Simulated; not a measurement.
**An In vacancy in spinel MgIn2S4, 55 atoms, charge −3**

Aim: the barrier for an atom's jump, from a relaxed start and a climbing-image band; single points by other levels frame it (PBEsol and HSE06).

Program: unnamed code, PAW, plane waves. These are calculated values, not measurements.

## Step 1: The system as built

55 atoms (8 Mg, 15 In, 32 S); a = 10.759 Å, b = 10.759 Å, c = 10.759 Å, α = 90.00°, β = 90.00°, γ = 90.00°. All atoms were shaken off their sites by about 0.02 Å along each axis. Defect site 1: (0.500, 0.500, 0.500).

Plan of the steps: (2) PBEsol relaxation at the single k point (¼, ¼, ¼), on 1 × NVIDIA GB200 with 8 threads of Arm Neoverse-V2; (3) HSE06 single point at the single k point (¼, ¼, ¼), on 1 × NVIDIA GB200 with 8 threads of Arm Neoverse-V2; (4) PBEsol band at the single k point (¼, ¼, ¼), on 1 × NVIDIA GB200 with 8 threads of Arm Neoverse-V2; (5) HSE06 single point at the single k point (¼, ¼, ¼), on 1 × NVIDIA GB200 with 8 threads of Arm Neoverse-V2.

## Step 2: Relaxing the atoms with PBEsol

Contents of in.yaml:

```yaml
crystal:
  lattice:
    - [10.758524, 0.000000, 0.000000]
    - [0.000000, 10.758524, 0.000000]
    - [0.000000, 0.000000, 10.758524]
  atoms:
    - { symbol: Mg, position: [0.874013, 0.374559, 0.374915] }
    - { symbol: Mg, position: [0.376403, 0.874326, 0.374321] }
    - { symbol: Mg, position: [0.373630, 0.375262, 0.871715] }
    - { symbol: Mg, position: [0.123651, 0.127495, 0.125560] }
    - { symbol: Mg, position: [0.874398, 0.874637, 0.876585] }
    - { symbol: Mg, position: [0.623325, 0.626192, 0.125340] }
    - { symbol: Mg, position: [0.627856, 0.124938, 0.629216] }
    - { symbol: Mg, position: [0.127015, 0.624416, 0.623651] }
    - { symbol: In, position: [0.497498, 0.999393, 0.003362] }
    - { symbol: In, position: [0.748700, 0.248789, 0.002115] }
    - { symbol: In, position: [0.755662, 0.999282, 0.248189] }
    - { symbol: In, position: [0.999167, 0.501038, 0.000565] }
    - { symbol: In, position: [0.253457, 0.745767, 0.000409] }
    - { symbol: In, position: [0.001238, 0.000087, 0.501499] }
    - { symbol: In, position: [0.252213, 0.251697, 0.499645] }
    - { symbol: In, position: [0.249449, 0.500861, 0.247591] }
    - { symbol: In, position: [0.498841, 0.249075, 0.251325] }
    - { symbol: In, position: [0.749821, 0.750154, 0.499212] }
    - { symbol: In, position: [0.251938, 0.001433, 0.750701] }
    - { symbol: In, position: [0.751558, 0.499597, 0.750575] }
    - { symbol: In, position: [0.999390, 0.749893, 0.249286] }
    - { symbol: In, position: [0.000797, 0.249329, 0.747833] }
    - { symbol: In, position: [0.503711, 0.748499, 0.753481] }
    - { symbol: S, position: [0.508978, 0.008824, 0.241646] }
    - { symbol: S, position: [0.740271, 0.242427, 0.242158] }
    - { symbol: S, position: [0.508795, 0.244059, 0.006593] }
    - { symbol: S, position: [0.744066, 0.006124, 0.007244] }
    - { symbol: S, position: [0.008352, 0.507005, 0.241236] }
    - { symbol: S, position: [0.239866, 0.741845, 0.241060] }
    - { symbol: S, position: [0.009190, 0.745841, 0.004532] }
    - { symbol: S, position: [0.241682, 0.506812, 0.006403] }
    - { symbol: S, position: [0.010356, 0.005595, 0.741340] }
    - { symbol: S, position: [0.243661, 0.239982, 0.740847] }
    - { symbol: S, position: [0.008934, 0.241520, 0.507737] }
    - { symbol: S, position: [0.242249, 0.010727, 0.508290] }
    - { symbol: S, position: [0.256638, 0.255671, 0.257665] }
    - { symbol: S, position: [0.494043, 0.495825, 0.256205] }
    - { symbol: S, position: [0.496172, 0.254778, 0.492366] }
    - { symbol: S, position: [0.255448, 0.492513, 0.489915] }
    - { symbol: S, position: [0.509947, 0.508525, 0.741865] }
    - { symbol: S, position: [0.743172, 0.742846, 0.742808] }
    - { symbol: S, position: [0.507562, 0.742071, 0.509469] }
    - { symbol: S, position: [0.742063, 0.506922, 0.506590] }
    - { symbol: S, position: [0.758445, 0.757249, 0.258578] }
    - { symbol: S, position: [0.992116, 0.992271, 0.257036] }
    - { symbol: S, position: [0.993105, 0.757262, 0.489898] }
    - { symbol: S, position: [0.757811, 0.993706, 0.490177] }
    - { symbol: S, position: [0.758989, 0.257660, 0.758562] }
    - { symbol: S, position: [0.995716, 0.493192, 0.758644] }
    - { symbol: S, position: [0.990259, 0.255445, 0.992029] }
    - { symbol: S, position: [0.759922, 0.495980, 0.996178] }
    - { symbol: S, position: [0.257687, 0.758442, 0.755302] }
    - { symbol: S, position: [0.493715, 0.994488, 0.758227] }
    - { symbol: S, position: [0.492926, 0.760994, 0.994291] }
    - { symbol: S, position: [0.254651, 0.994475, 0.995247] }
  symmetry: { detect: false }
kpoints:
  mp_grid: { grid: [1, 1, 1], shift: [0.25, 0.25, 0.25] }
hamiltonian:
  xc: pbesol
total_charge: -3
scf:
  occupations: { method: fermi_dirac, width: 0.01 }
relax:
  f_tol: 0.03
  max_steps: 80
  escape_saddle: false
  adjacent_minimum: "off"
output:
  forces: true
  eigenvalues: true
  populations: true
  charged_corrections: { epsilon: 13 }
```

On the command line:

```sh
dft run in.yaml --threads 8 --pin off --max-ram 118750MiB --runs-dir r --events-out ev --progress --plain --backend cuda --devices 0, --max-vram 170GiB
```

Only the run's report was kept, not its log:

| item | value |
| --- | --- |
| plane waves | 24303 |
| k points | 1 |
| bands | 290 |
| electrons | 470 |
| SCF iterations of the last step | 7 |
| free energy (eV) | -126518.4024 |
| E at zero smearing (eV) | -126518.4024 |
| Fermi energy (eV) | 6.780 |
| largest force (eV/Å) | 0.021 on atom 40 |
| monopole term (eV) | 1.315 |

It took 3.3 s on 1 × NVIDIA GB200 with 8 threads of Arm Neoverse-V2, shared host; peak host memory 1.9 GiB.

Recorded steps of the relaxation:

| accepted step | energy change (eV) | largest force component (eV/Å) | SCF cycles |
| --- | --- | --- | --- |
| 1 | 0.000 | 1.047 | 7 |
| 2 | -0.815 | 0.222 | 6 |
| 3 | -0.917 | 0.101 | 6 |
| 4 | -0.933 | 0.019 | 7 |

Largest shifts, less the median shift:

| atom | shift (Å) | dx | dy | dz |
| --- | --- | --- | --- | --- |
| In23 | 0.221 | -0.096 | -0.111 | -0.165 |
| In16 | 0.209 | 0.138 | 0.053 | 0.147 |
| In20 | 0.201 | -0.134 | -0.064 | -0.136 |
| In17 | 0.192 | 0.086 | 0.133 | 0.108 |
| In18 | 0.185 | -0.117 | -0.130 | -0.062 |
| In15 | 0.163 | 0.108 | 0.103 | 0.064 |
| Mg7 | 0.144 | -0.072 | -0.076 | -0.099 |
| Mg3 | 0.135 | 0.072 | 0.044 | 0.105 |

The shell about the vacant site (Å):

| atom | before (Å) | after (Å) | own shift (Å) |
| --- | --- | --- | --- |
| S39 | 2.634 | 2.640 | 0.082 |
| S38 | 2.640 | 2.643 | 0.045 |
| S37 | 2.624 | 2.646 | 0.040 |
| S40 | 2.606 | 2.647 | 0.092 |
| S42 | 2.608 | 2.647 | 0.086 |
| S43 | 2.606 | 2.650 | 0.067 |
| In15 | 3.774 | 3.623 | 0.165 |
| In16 | 3.826 | 3.624 | 0.211 |

Spacing of the frontier levels at the single k point (¼, ¼, ¼): 1.97 eV (5.795 to 7.765 eV).

## Step 3: HSE06 single point

Contents of in.yaml:

```yaml
crystal:
  lattice:
    - [10.758524, 0.000000, 0.000000]
    - [0.000000, 10.758524, 0.000000]
    - [0.000000, 0.000000, 10.758524]
  atoms:
    - { symbol: Mg, position: [0.882479, 0.379766, 0.379581] }
    - { symbol: Mg, position: [0.380168, 0.882007, 0.379544] }
    - { symbol: Mg, position: [0.380166, 0.379744, 0.881803] }
    - { symbol: Mg, position: [0.128470, 0.128062, 0.127885] }
    - { symbol: Mg, position: [0.872585, 0.872206, 0.872016] }
    - { symbol: Mg, position: [0.620951, 0.620547, 0.118062] }
    - { symbol: Mg, position: [0.620945, 0.118273, 0.620313] }
    - { symbol: Mg, position: [0.118771, 0.620537, 0.620290] }
    - { symbol: In, position: [0.500470, 0.000235, 0.000021] }
    - { symbol: In, position: [0.749581, 0.251142, 0.999929] }
    - { symbol: In, position: [0.749623, 0.000165, 0.250863] }
    - { symbol: In, position: [0.000540, 0.500192, 0.999939] }
    - { symbol: In, position: [0.251519, 0.749151, 0.999925] }
    - { symbol: In, position: [0.000468, 0.000064, 0.500035] }
    - { symbol: In, position: [0.262095, 0.261670, 0.505924] }
    - { symbol: In, position: [0.262135, 0.506140, 0.261566] }
    - { symbol: In, position: [0.506656, 0.261836, 0.261674] }
    - { symbol: In, position: [0.738794, 0.738458, 0.493791] }
    - { symbol: In, position: [0.251551, 0.000093, 0.748960] }
    - { symbol: In, position: [0.738961, 0.494058, 0.738229] }
    - { symbol: In, position: [0.000618, 0.749214, 0.250925] }
    - { symbol: In, position: [0.000611, 0.251100, 0.749033] }
    - { symbol: In, position: [0.494636, 0.738575, 0.738410] }
    - { symbol: S, position: [0.508911, 0.011732, 0.240972] }
    - { symbol: S, position: [0.750612, 0.243768, 0.243534] }
    - { symbol: S, position: [0.508904, 0.241164, 0.011492] }
    - { symbol: S, position: [0.744867, 0.006998, 0.006751] }
    - { symbol: S, position: [0.012099, 0.508478, 0.240916] }
    - { symbol: S, position: [0.244166, 0.750131, 0.243517] }
    - { symbol: S, position: [0.007391, 0.744521, 0.006780] }
    - { symbol: S, position: [0.241495, 0.508447, 0.011420] }
    - { symbol: S, position: [0.007392, 0.006959, 0.744332] }
    - { symbol: S, position: [0.244148, 0.243695, 0.749958] }
    - { symbol: S, position: [0.012035, 0.241041, 0.508300] }
    - { symbol: S, position: [0.241474, 0.011601, 0.508276] }
    - { symbol: S, position: [0.259784, 0.259364, 0.259152] }
    - { symbol: S, position: [0.496978, 0.496646, 0.254072] }
    - { symbol: S, position: [0.496973, 0.254343, 0.496485] }
    - { symbol: S, position: [0.254688, 0.496511, 0.496402] }
    - { symbol: S, position: [0.504153, 0.503728, 0.745945] }
    - { symbol: S, position: [0.741417, 0.740844, 0.740634] }
    - { symbol: S, position: [0.504000, 0.745977, 0.503530] }
    - { symbol: S, position: [0.746284, 0.503607, 0.503387] }
    - { symbol: S, position: [0.756997, 0.756572, 0.249875] }
    - { symbol: S, position: [0.993743, 0.993341, 0.255667] }
    - { symbol: S, position: [0.989025, 0.759126, 0.491596] }
    - { symbol: S, position: [0.759539, 0.988591, 0.491590] }
    - { symbol: S, position: [0.756995, 0.250113, 0.756363] }
    - { symbol: S, position: [0.989077, 0.491802, 0.758956] }
    - { symbol: S, position: [0.993712, 0.255829, 0.993150] }
    - { symbol: S, position: [0.759625, 0.491846, 0.988429] }
    - { symbol: S, position: [0.250587, 0.756528, 0.756366] }
    - { symbol: S, position: [0.492247, 0.988678, 0.759027] }
    - { symbol: S, position: [0.492227, 0.759264, 0.988505] }
    - { symbol: S, position: [0.256179, 0.993317, 0.993130] }
  symmetry: { detect: false }
kpoints:
  mp_grid: { grid: [1, 1, 1], shift: [0.25, 0.25, 0.25] }
hamiltonian:
  xc: hse06
total_charge: -3
scf:
  occupations: { method: fermi_dirac, width: 0.01 }
output:
  forces: true
  eigenvalues: true
  populations: true
  charged_corrections: { epsilon: 13 }
  eigenstates: { kpoints: [[0.25, 0.25, 0.25]], e_range: [-6.0, 6.0], localisation: true }
```

On the command line:

```sh
dft run in.yaml --threads 8 --pin off --max-ram 118750MiB --runs-dir r --events-out ev --progress --plain --backend cuda --devices 0, --max-vram 170GiB
```

The log of the run:

```text
Pseudopotentials: kind: paw
Functional definition: HSE06
  parameter a = 0.25
  parameter omega = 0.11/bohr
  exchange = pbe_x - a*pbe_x_sr(omega) + a*exact_x_sr(omega)
  correlation = pbe_c
Crystal: 55 atoms, lattice volume = 1245.254 Å³
Basis set: ecut = 420 eV, 24303 PW (Γ), exchange–correlation on 144×144×144 points (8 copies of the dense FFT grid, shifted against one another)
Bands: 290, of which v1, the nominal top of the filled ones, is band 235 counted from 1 (234 counted from 0)
Symmetry: 1 space group operations
k-points: 1
Non-local potential: Mg, projectors of the file, l = 0: 3, l = 1: 2, l = 2: 1
Non-local potential: In, projectors of the file, l = 0: 2, l = 1: 2, l = 2: 2, l = 3: 2
Non-local potential: S, projectors of the file, l = 0: 2, l = 1: 2, l = 2: 2
PAW form: soft (Blöchl's): semilocal exchange-correlation on the pseudo side does not see the compensation charge
PAW frozen core: Mg, regenerated for the run's functional, and the local potential with it (the file was generated under x = pbe(κ = 0.804, μ = 0.2195149727645171), c = pbe(β = 0.06672455060314922))
PAW frozen core: In, regenerated for the run's functional, and the local potential with it (the file was generated under x = pbe(κ = 0.804, μ = 0.2195149727645171), c = pbe(β = 0.06672455060314922))
PAW frozen core: S, regenerated for the run's functional, and the local potential with it (the file was generated under x = pbe(κ = 0.804, μ = 0.2195149727645171), c = pbe(β = 0.06672455060314922))
PAW one-centre angular grid: Mg, 110 points (default); XC on 96 Gauss nodes
PAW one-centre angular grid: In, 590 points (default); XC on 64 Gauss nodes
PAW one-centre angular grid: S, 110 points (default); XC on 64 Gauss nodes
Initial density: superposition of atomic densities (neutral atoms scaled as one to the charged cell's electrons: chi_scale 0, normalization atom), corrected by the library's trained network
Initial wavefunctions: pseudopotential atomic-orbital guess
Functional: x = pbe(κ = 0.804, μ = 0.2195149727645171), c = pbe(β = 0.06672455060314922), warm-up for x = pbe(κ = 0.804, μ = 0.2195149727645171) + 0.25 (exact − pbe) at short range (hse, ω = 0.20786987370883472 Å⁻¹), c = pbe(β = 0.06672455060314922); HSE06 as pw.x's `hse` composes it (authors' and Libxc's form: `xc: wpbeh`)
SCF iter   1: F=—  HF=-128247.500709 eV  |F-HF|=—  |Δ(HF+E_count)|=         —  Δρ=1.19e-2  dr2=2.92e0  ethr=1.77e-3  ⟨swp⟩=15.0  Hψ=1637  notcnv=0
preconditioner: auto → none  [insulator: Δε(μ)=2.352 eV  Ē_g=12.636 eV  σ=0.010 eV  W_gap=1.00  n_scr=250 (ndim 8)  ℏωp=21.2 eV  f_vac=0.027  D(μ)=0.00/eV (n_scr^D=0)]
SCF iter   2: F=—  HF=-128246.916849 eV  |F-HF|=—  |Δ(HF+E_count)|=   5.84e-1  Δρ=5.65e-3  dr2=1.78e0  ethr=6.20e-4  ⟨swp⟩=6.0  Hψ=930  notcnv=0
iter 3 solved again at ethr=3.70e-5 eV; its pass at ethr=3.78e-4 eV (dr2=1.74e-1 eV) is discarded
[... 5 lines left out ...]
SCF 1 stopped early in 6 iterations: F = -128246.516963 eV  dr2 = 3.53e-4
Initial density: handed on by an earlier stage of this run
Initial wavefunctions: those handed on with the density
Functional: x = pbe(κ = 0.804, μ = 0.2195149727645171) + 0.25 (exact − pbe) at short range (hse, ω = 0.20786987370883472 Å⁻¹), c = pbe(β = 0.06672455060314922); HSE06 as pw.x's `hse` composes it (authors' and Libxc's form: `xc: wpbeh`)
[... 1 line left out ...]
Frozen-core exchange: fock
[... 4 lines left out ...]
[... 2 lines left out ...]
[... 3 lines left out ...]
SCF 2 stopped early in 8 iterations: F = -128328.990107 eV  dr2 = 1.75e-5
  Residual-converged pass: ⟨swp⟩=4.0  Hψ=738  notcnv=0  max |occ|·‖R‖ = 6.4e-6 eV (tolerance 6.7e-6 eV)  dr2=1.75e-5  dr2_onsite=1.92e-7  max |Δocc| = 0.0e0
[... from here the SCF cycle lines were not kept, up to the last twenty ...]
hybrid outer 1: dexx = +1.669e-1 eV, tail = 3.47e-4 eV
[... 5 lines left out ...]
SCF iter   5: F=—  HF=-128328.985344 eV  |F-HF|=—  |Δ(HF+E_count)|=   2.89e-8  Δρ=1.16e-6  dr2=3.44e-8  ethr=5.34e-12 (applied; sched 4.84e-12)  ⟨swp⟩=5.0  Hψ=736  notcnv=0
SCF iter   6: F=—  HF=-128328.985344 eV  |F-HF|=—  |Δ(HF+E_count)|=   1.04e-7  Δρ=1.02e-6  dr2=2.95e-8  ethr=4.85e-12 (applied; sched 1.00e-12)  ⟨swp⟩=6.0  Hψ=775  notcnv=0
SCF iter   7: F=-128328.985344 eV  HF=-128328.985344 eV  |F-HF|=1.28e-9  |Δ(HF+E_count)|=   7.55e-9  Δρ=2.10e-7  dr2=1.80e-9  ethr=4.84e-12 (applied; sched 1.00e-12)  ⟨swp⟩=4.0  Hψ=583  notcnv=0
SCF 3 converged in 7 iterations: F = -128328.985344 eV  dr2 = 1.80e-9
  Residual-converged pass: ⟨swp⟩=3.0  Hψ=604  notcnv=0  max |occ|·‖R‖ = 1.7e-6 eV (tolerance 2.3e-6 eV)  dr2=1.96e-9  dr2_onsite=1.79e-10  max |Δocc| = 0.0e0
hybrid outer 2: dexx = +4.358e-6 eV, tail = 6.39e-8 eV, Δε = 2.76e-3 eV (about 6.36e-5 eV left of the loop's levels), ΔF = 3.58e-3 eV/Å (tail 4.19e-4)
NSCF: frozen V_eff on 1 k-points
hybrid SCF converged: 2 outer / 15 inner (+6 warm-up), last move |dexx| = 4.36e-6 eV, tail = 6.39e-8 eV
Stability not checked: this state was not tested for a lower state beside it, because the functional holds exact exchange (a hybrid, or Hartree-Fock), whose exchange loop this test does not read (fock_operator; see scf.lower_state_search)
Free energy (F): -128328.985344 eV
Harris-Foulkes:  -128328.985344 eV  (|F-HF|=1.28e-9)
Internal energy: -128328.985344 eV  (E = F + TS)
E sigma→0 (E₀):  -128328.985344 eV
Fermi energy:    6.732334 eV
--- Per-component energies (eV) ---
  E_band       = -4585.734093
  E_kinetic    = 7734.494093
  E_local      = -38575.306809  (includes V_loc(G=0)·N_el)
  E_nonlocal   = 7214.853450
  E_hartree    = 14790.895559
  E_xc         = -5265.276432
  E_vxc        = -3704.685883  (∫ρ·V_xc dr)
  E_exx        = -1268.285714  (= α·E_x^exact, valence–valence)
  E_paw        = -84082.524178  (= ΣΔE_a)
  E_vpaw       = -4300.306547  (= ΣTr[D̂ρ^β])
  E_aug_tail   = 0.000423  (compensation charges beyond the density's cutoff)
  E_ewald      = -28882.237971
  E_core_change = 4.402230  (= ΣΔE_core)
  E_smearing   = -0.000000  (= −TS)
  E_closure    = 0.000006  (closes the sum)
  E_deformation_potential = -37.500729  (in the stress; not in F)
  Σ components = -128328.985344   (vs F -128328.985344, Δ=0.00e0)
--- Forces (eV/Å), atoms counted from 1 ---
  atom   1  Mg    -0.03425695     0.01717241     0.01721892
  atom   2  Mg     0.01733594    -0.03325548     0.01746494
  atom   3  Mg     0.01679879     0.01656812    -0.03373282
  atom   4  Mg     0.00725598     0.00912346     0.00777660
  atom   5  Mg    -0.00740563    -0.00794132    -0.00799420
  atom   6  Mg    -0.01790027    -0.01884567     0.03391265
  atom   7  Mg    -0.01797212     0.03519868    -0.01731607
  atom   8  Mg     0.03184605    -0.01863976    -0.01603606
  atom   9  In     0.00199632    -0.00017181    -0.00045558
  atom  10  In    -0.00706358     0.00813148     0.00097864
  atom  11  In    -0.00750745     0.00090013     0.00821767
  atom  12  In    -0.00009126    -0.00130688    -0.00054060
  atom  13  In     0.00837345    -0.00769934     0.00047812
  atom  14  In     0.00150377     0.00101607    -0.00058511
  atom  15  In     0.06727884     0.06652520     0.00304751
  atom  16  In     0.06676225     0.00192014     0.06588773
  atom  17  In     0.00132280     0.06561058     0.06473510
  atom  18  In    -0.06241171    -0.06619591    -0.00100041
  atom  19  In     0.00697964     0.00137556    -0.00701531
  atom  20  In    -0.06422964    -0.00211490    -0.06424671
  atom  21  In    -0.00099373    -0.00850221     0.00749694
  atom  22  In    -0.00088677     0.00833767    -0.00823206
  atom  23  In    -0.00288799    -0.06630763    -0.06610500
  atom  24  S      0.00094706    -0.02553823    -0.00014208
  atom  25  S     -0.00298825    -0.01506709    -0.01377717
  atom  26  S      0.00077516    -0.00059812    -0.02330239
  atom  27  S     -0.00366052    -0.01114380    -0.00993889
  atom  28  S     -0.02525537     0.00329994    -0.00044899
  atom  29  S     -0.01340450    -0.00071429    -0.01374802
  atom  30  S     -0.01085331    -0.00381019    -0.01036593
  atom  31  S      0.00011142     0.00354807    -0.02300833
  atom  32  S     -0.01086284    -0.01163081    -0.00353492
  atom  33  S     -0.01284913    -0.01458861    -0.00194853
  atom  34  S     -0.02468122     0.00064877     0.00237089
  atom  35  S      0.00039120    -0.02437706     0.00141962
  atom  36  S     -0.02957485    -0.03223880    -0.03086705
  atom  37  S     -0.03117139    -0.03177697    -0.09864585
  atom  38  S     -0.03208175    -0.09951854    -0.03257000
  atom  39  S     -0.09815413    -0.03068178    -0.03263088
  atom  40  S      0.03183179     0.03373518     0.09603812
  atom  41  S      0.02868840     0.03388842     0.03186033
  atom  42  S      0.03341766     0.09792898     0.03280712
  atom  43  S      0.09910678     0.03383275     0.03321009
  atom  44  S      0.01320924     0.01366361     0.00283884
  atom  45  S      0.01000043     0.00938852     0.00218666
  atom  46  S      0.02263836    -0.00015332    -0.00083533
  atom  47  S     -0.00025247     0.02338707    -0.00169173
  atom  48  S      0.01369984     0.00183290     0.01237761
  atom  49  S      0.02339894    -0.00094627    -0.00105914
  atom  50  S      0.01143191     0.00260920     0.01026778
  atom  51  S     -0.00116903    -0.00206708     0.02332141
  atom  52  S      0.00271876     0.01502328     0.01384980
  atom  53  S     -0.00176165     0.02224851    -0.00013963
  atom  54  S     -0.00153668    -0.00074949     0.02261341
  atom  55  S      0.00400585     0.00967696     0.00953487
  max |Σ_I F_I| component: 3.76e-5 eV/Å
--- Charged-cell corrections in eV (Makov–Payne, q = -3.000 e, ε = 13.000) ---
  F (periodic)     = -128328.985344  (uncorrected; the corrections below are reported, never added to it)
  E_corr1          = +1.314538  (monopole, q²α_M/2εL)
  F Makov-Payne    = -128327.670806  (F + E_corr1; no measured alignment; for a localised charge, not one spread in a band: unchecked)
--- Band table (eV) ---
[... 1 line left out ...]
--- Löwdin populations: 55 sites ---
  site symbol       q [e]
     0     Mg      8.5507
     1     Mg      8.5507
     2     Mg      8.5507
     3     Mg      8.5525
     4     Mg      8.5525
     5     Mg      8.5507
     6     Mg      8.5507
     7     Mg      8.5507
     8     In     12.4739
     9     In     12.4600
    10     In     12.4600
    11     In     12.4738
    12     In     12.4599
    13     In     12.4738
    14     In     12.4579
    15     In     12.4579
    16     In     12.4578
    17     In     12.4578
    18     In     12.4599
    19     In     12.4578
    20     In     12.4600
    21     In     12.4600
    22     In     12.4579
    23      S      6.6196
    24      S      6.6134
    25      S      6.6196
    26      S      6.6309
    27      S      6.6196
    28      S      6.6134
    29      S      6.6307
    30      S      6.6196
    31      S      6.6307
    32      S      6.6134
    33      S      6.6196
    34      S      6.6196
    35      S      6.6739
    36      S      6.7030
    37      S      6.7029
    38      S      6.7032
    39      S      6.7032
    40      S      6.6738
    41      S      6.7030
    42      S      6.7028
    43      S      6.6134
    44      S      6.6308
    45      S      6.6197
    46      S      6.6196
    47      S      6.6133
    48      S      6.6196
    49      S      6.6308
    50      S      6.6197
    51      S      6.6134
    52      S      6.6196
    53      S      6.6196
    54      S      6.6308
  spilling = 0.004673 (of n_electrons = 470.000000)
```

Run time: 16 s. Hardware: 1 × NVIDIA GB200 with 8 threads of Arm Neoverse-V2, shared host; peak host memory 3.6 GiB.

Top filled level 5.211 eV, lowest empty level 8.254 eV: 3.04 eV apart at the single k point (¼, ¼, ¼).

The states next to the gap (eigenstates.tsv), from the top filled level:

| level (eV) | spin | filling | atoms sharing it | main element | its share | largest atom |
| --- | --- | --- | --- | --- | --- | --- |
| -0.17 | both | 2.00 | 15.1 | S | 0.91 | S42 (0.13) |
| -0.17 | both | 2.00 | 15.1 | S | 0.91 | S40 (0.14) |
| -0.12 | both | 2.00 | 11.0 | S | 0.90 | S37 (0.12) |
| 0.00 | both | 2.00 | 7.3 | S | 0.92 | S38 (0.20) |
| 0.00 | both | 2.00 | 7.3 | S | 0.92 | S39 (0.24) |
| 3.04 | both | 0.00 | 41.7 | S | 0.54 | – |
| 3.04 | both | 0.00 | 41.7 | S | 0.54 | – |
| 3.21 | both | 0.00 | 38.7 | S | 0.54 | – |

The largest force by HSE06 is 0.11 eV/Å, on S43: the geometry is not this level's minimum.

[end of part 1 of 2]
